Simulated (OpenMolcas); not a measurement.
**A workflow on N**

Aim: a series of 9 runs (ROHF/cc-pVTZ, CASSCF(5,4)/cc-pVTZ, CASPT2(5,4)/cc-pVTZ, CASPT2[IPEA 0](5,4)/cc-pVTZ, SC-NEVPT2(5,4)/cc-pVTZ, PC-NEVPT2(5,4)/cc-pVTZ, MC-PDFT[tPBE](5,4)/cc-pVTZ, MC-PDFT[ftPBE](5,4)/cc-pVTZ, and more) of N. 

The calculation is run with OpenMolcas 26.06.

## (1) A single-point energy at ROHF/cc-pVTZ (run 1)

File step1.inp:

```
>>> EXPORT MOLCAS_PRINT=2

&GATEWAY
  BASLIB
  $CurrDir
  BASISSET
  N.cc-pVTZ....
  N1 0.000000 0.000000 0.000000 angstrom
  End of Basis

&SEWARD

&SCF
  UHF
  SPIN
  4
  PRORBITALS
  1 2

&RASSCF
  FILEORB
  $Project.UnaOrb
  SPIN
  4
  NACTEL
  3 0 0
  INACTIVE
  2
  RAS2
  3
  OUTORBITALS
  Canonical
  ORBLISTING
  Few
```

The basis set cc-pVTZ is read from a file made from the Basis Set Exchange's data (not shown).

Command:

```sh
$ export MOLCAS_MEM=1860
$ pymolcas step1.inp > step1.log
```

Log, shortened:

```text
--- Start Module: gateway ---
[...]
--- Stop Module: gateway /rc=_RC_ALL_IS_WELL_ ---
[...]
      Basis functions           30
[...]
--- Start Module: scf ---
[...]
       Convergence after  10 Iterations
[...]
::    Total SCF energy                                -54.4006862065
[...]
      Total spin, S                                     1.5015219106
[...]
--- Stop Module: scf /rc=_RC_ALL_IS_WELL_ ---
--- Start Module: rasscf ---
[...]
      Number of active orbitals                  3
[...]
      Spin quantum number                      1.5
[...]
      Active orbitals                            3
[...]
      Number of CSFs                             1
[...]
      Number of root(s) required                 1
[...]
      Convergence after  7 iterations
[...]
      printout of CI-coefficients larger than  0.05 for root  1
      energy=     -54.397358
      conf/sym  111     Coeff  Weight
             1  uuu   1.00000 1.00000
      Natural orbitals and occupation numbers for root  1
      sym 1:   1.000000   1.000000   1.000000
      ************************************************************************************************************************
      *                                                    Final results                                                     *
[...]
::    RASSCF root number  1 Total energy:    -54.39735785
[...]
      Total electronic charge=    7.000000
      Total            charge=   -0.000000
[...]
      Dipole Moment (debye):
      Origin of the operator (angstrom)=    0.0000    0.0000    0.0000
                   X=  3.8923E-13               Y= -7.1730E-13               Z=  4.4209E-13           Total=  9.2815E-13
      Quadrupole Moment (debye*angstrom):
[...]
--- Stop Module: rasscf /rc=_RC_ALL_IS_WELL_ ---
[...]
```

It took 2.3 s on 1 thread of Intel Xeon 6975P-C (Granite Rapids), shared host; peak memory 0.37 GiB.

## (2) The N atom: a single-point energy at CASSCF(5,4)/cc-pVTZ (run 2)

File step2.input:

```
&gateway
 baslib = $CurrDir
 basisset
 N.cc-pVTZ....
 N1 0.000000 0.000000 0.000000 angstrom
 End of Basis

&seward

&rasscf
 fileorb = $CurrDir/step1.RasOrb
 spin = 4
 nactel = 5 0 0
 inactive = 1
 ras2 = 4
 orblisting = Few
 orbappear = Compact
```

The basis set cc-pVTZ is read from a file made from the Basis Set Exchange's data (not shown).

Run the same way, it converges to -54.39736 Eh (log not shown).

Runs 3 to 7 aren't shown in full; the table further down has their settings and results.

## (3) The N atom: a single-point energy at MC-PDFT[ftPBE](5,4)/cc-pVTZ (run 8)

File step8.input:

```
* N MC-PDFT
>>> EXPORT MOLCAS_PRINT=2

&GATEWAY
  BasLib = $CurrDir
  BasisSet
  N.cc-pVTZ....
  N1 0.000000 0.000000 0.000000 angstrom
  End of Basis

&SEWARD

&RASSCF
  FileOrb = $CurrDir/step2.RasOrb
  Spin = 4
  Nactel = 5 0 0
  Inactive = 1
  Ras2 = 4
  OrbListing = Few
  OrbAppear = Compact

&MCPDFT
  KSDFT = FT:PBE
```

The basis set cc-pVTZ is read from a file made from the Basis Set Exchange's data (not shown).

Run the same way, it converges to -54.53815 Eh (log not shown).

## (4) The N atom: the energy at MRCI(5,4)/cc-pVTZ (run 9)

File step9.inp:

```
* N MRCI

&gateway
  baslib=$CurrDir
  basisset
  N.cc-pVTZ....
  N1 0.000000 0.000000 0.000000 angstrom
  End of Basis

&seward

&rasscf
  fileorb=$CurrDir/step2.RasOrb
  spin=4
  nactel=5 0 0
  inactive=1
  ras2=4
  orblisting=Few
  orbappear=Compact

&motra
  lumorb
  frozen=1

&guga
  electrons=5
  spin=4
  inactive=0
  active=4
  ciall=1

&mrci
  sdci
```

The basis set cc-pVTZ is read from a file made from the Basis Set Exchange's data (not shown).

Command:

```sh
$ export MOLCAS_MEM=1860
$ pymolcas step9.inp > step9.log
```

Log, shortened:

```text
--- Start Module: gateway ---
[...]
--- Stop Module: gateway /rc=_RC_ALL_IS_WELL_ ---
[...]
      Basis functions           30
[...]
      Number of active orbitals                  4
[...]
      Spin quantum number                      1.5
[...]
      Active orbitals                            4
[...]
      Number of CSFs                             4
[...]
      Number of root(s) required                 1
[...]
 ###    WARNING: Problems in orbital optimization.                           ###
 ###############################################################################
  Warning: In symmetry  1, orbital p=   2 has diagonal density matrix element D(p,p) close to two. (2 - D(p,p))=  0.000000E+00
[...]
      Convergence after  4 iterations
[...]
      printout of CI-coefficients larger than  0.05 for root  1
      energy=     -54.397358
      conf/sym  1111     Coeff  Weight
             1  2uuu   1.00000 1.00000
      Natural orbitals and occupation numbers for root  1
      sym 1:   2.000000   1.000000   1.000000   1.000000
      ************************************************************************************************************************
      *                                                    Final results                                                     *
[...]
::    RASSCF root number  1 Total energy:    -54.39735785
[...]
      Dipole Moment (debye):
      Origin of the operator (angstrom)=    0.0000    0.0000    0.0000
                   X=  1.9981E-13               Y= -3.7786E-13               Z=  3.8810E-13           Total=  5.7734E-13
      Quadrupole Moment (debye*angstrom):
[...]
      *** WARNING: Default frozen orbitals is overwritten by user input.
      *** Default values:   1
[...]
--- Start Module: guga ---
[...]
--- Stop Module: guga /rc=_RC_ALL_IS_WELL_ ---
--- Start Module: mrci ---
[...]
       (But an ACPF correction will be computed)
       USE THE DEFAULT ACPF G-VALUE GFAC=  0.40000000000000002
[...]
                      CI ENERGY:   -54.51212677
[...]
                ACPF CORRECTION:    -0.00260263
[...]
      Total electronic charge=    7.000000
      Total            charge=    0.000000
[...]
     ACPF CORRECTION:     -0.00260263
[...]
  CI State   1     Total energy:    -54.51212677     QDav:     -0.00440430     QACPF:     -0.00260263
[...]
--- Stop Module: mrci /rc=_RC_ALL_IS_WELL_ ---
[...]
```

It took 1.6 s on 1 thread of Intel Xeon 6975P-C (Granite Rapids), shared host; peak memory 0.37 GiB.

## (5) Overview of the runs

```
run                        level   active rule  inactive  energy (Eh)  dipole moment (D) of the reference  wall time
  1                 ROHF/cc-pVTZ             –         –   -54.397358                                0.00      2.3 s
  2          CASSCF(5,4)/cc-pVTZ  full valence         1   -54.397358                                0.00      1.6 s
  3          CASPT2(5,4)/cc-pVTZ  full valence         1   -54.500692                                0.00      1.8 s
  4  CASPT2[IPEA 0](5,4)/cc-pVTZ  full valence         1   -54.508522                                0.00      1.8 s
  5       SC-NEVPT2(5,4)/cc-pVTZ  full valence         1   -54.494252                                0.00      1.8 s
  6       PC-NEVPT2(5,4)/cc-pVTZ  full valence         1   -54.494343                                0.00      1.6 s
  7   MC-PDFT[tPBE](5,4)/cc-pVTZ  full valence         1   -54.525905                                0.00      1.9 s
  8  MC-PDFT[ftPBE](5,4)/cc-pVTZ  full valence         1   -54.538154                                0.00      1.6 s
  9            MRCI(5,4)/cc-pVTZ  full valence         1   -54.512127                                0.00      1.6 s
```

## (6) Outcome

| quantity | value |
| --- | --- |
| N atom, run 9: total energy | -54.51213 Eh |
| N atom, run 9: dipole moment (CASSCF density) | 0.00 D |

What this shows: Below the ROHF energy at the same shape and in the same basis (cc-pVTZ): CASSCF(5,4) +0.0 mEh; CASPT2(5,4) -103.3 mEh; CASPT2[IPEA 0](5,4) -111.2 mEh; SC-NEVPT2(5,4) -96.9 mEh; PC-NEVPT2(5,4) -97.0 mEh; MRCI(5,4) -114.8 mEh. Active-space methods hold only the correlation inside their space unless a perturbation or CI step follows. All runs together took 16 s, the longest 2.3 s.
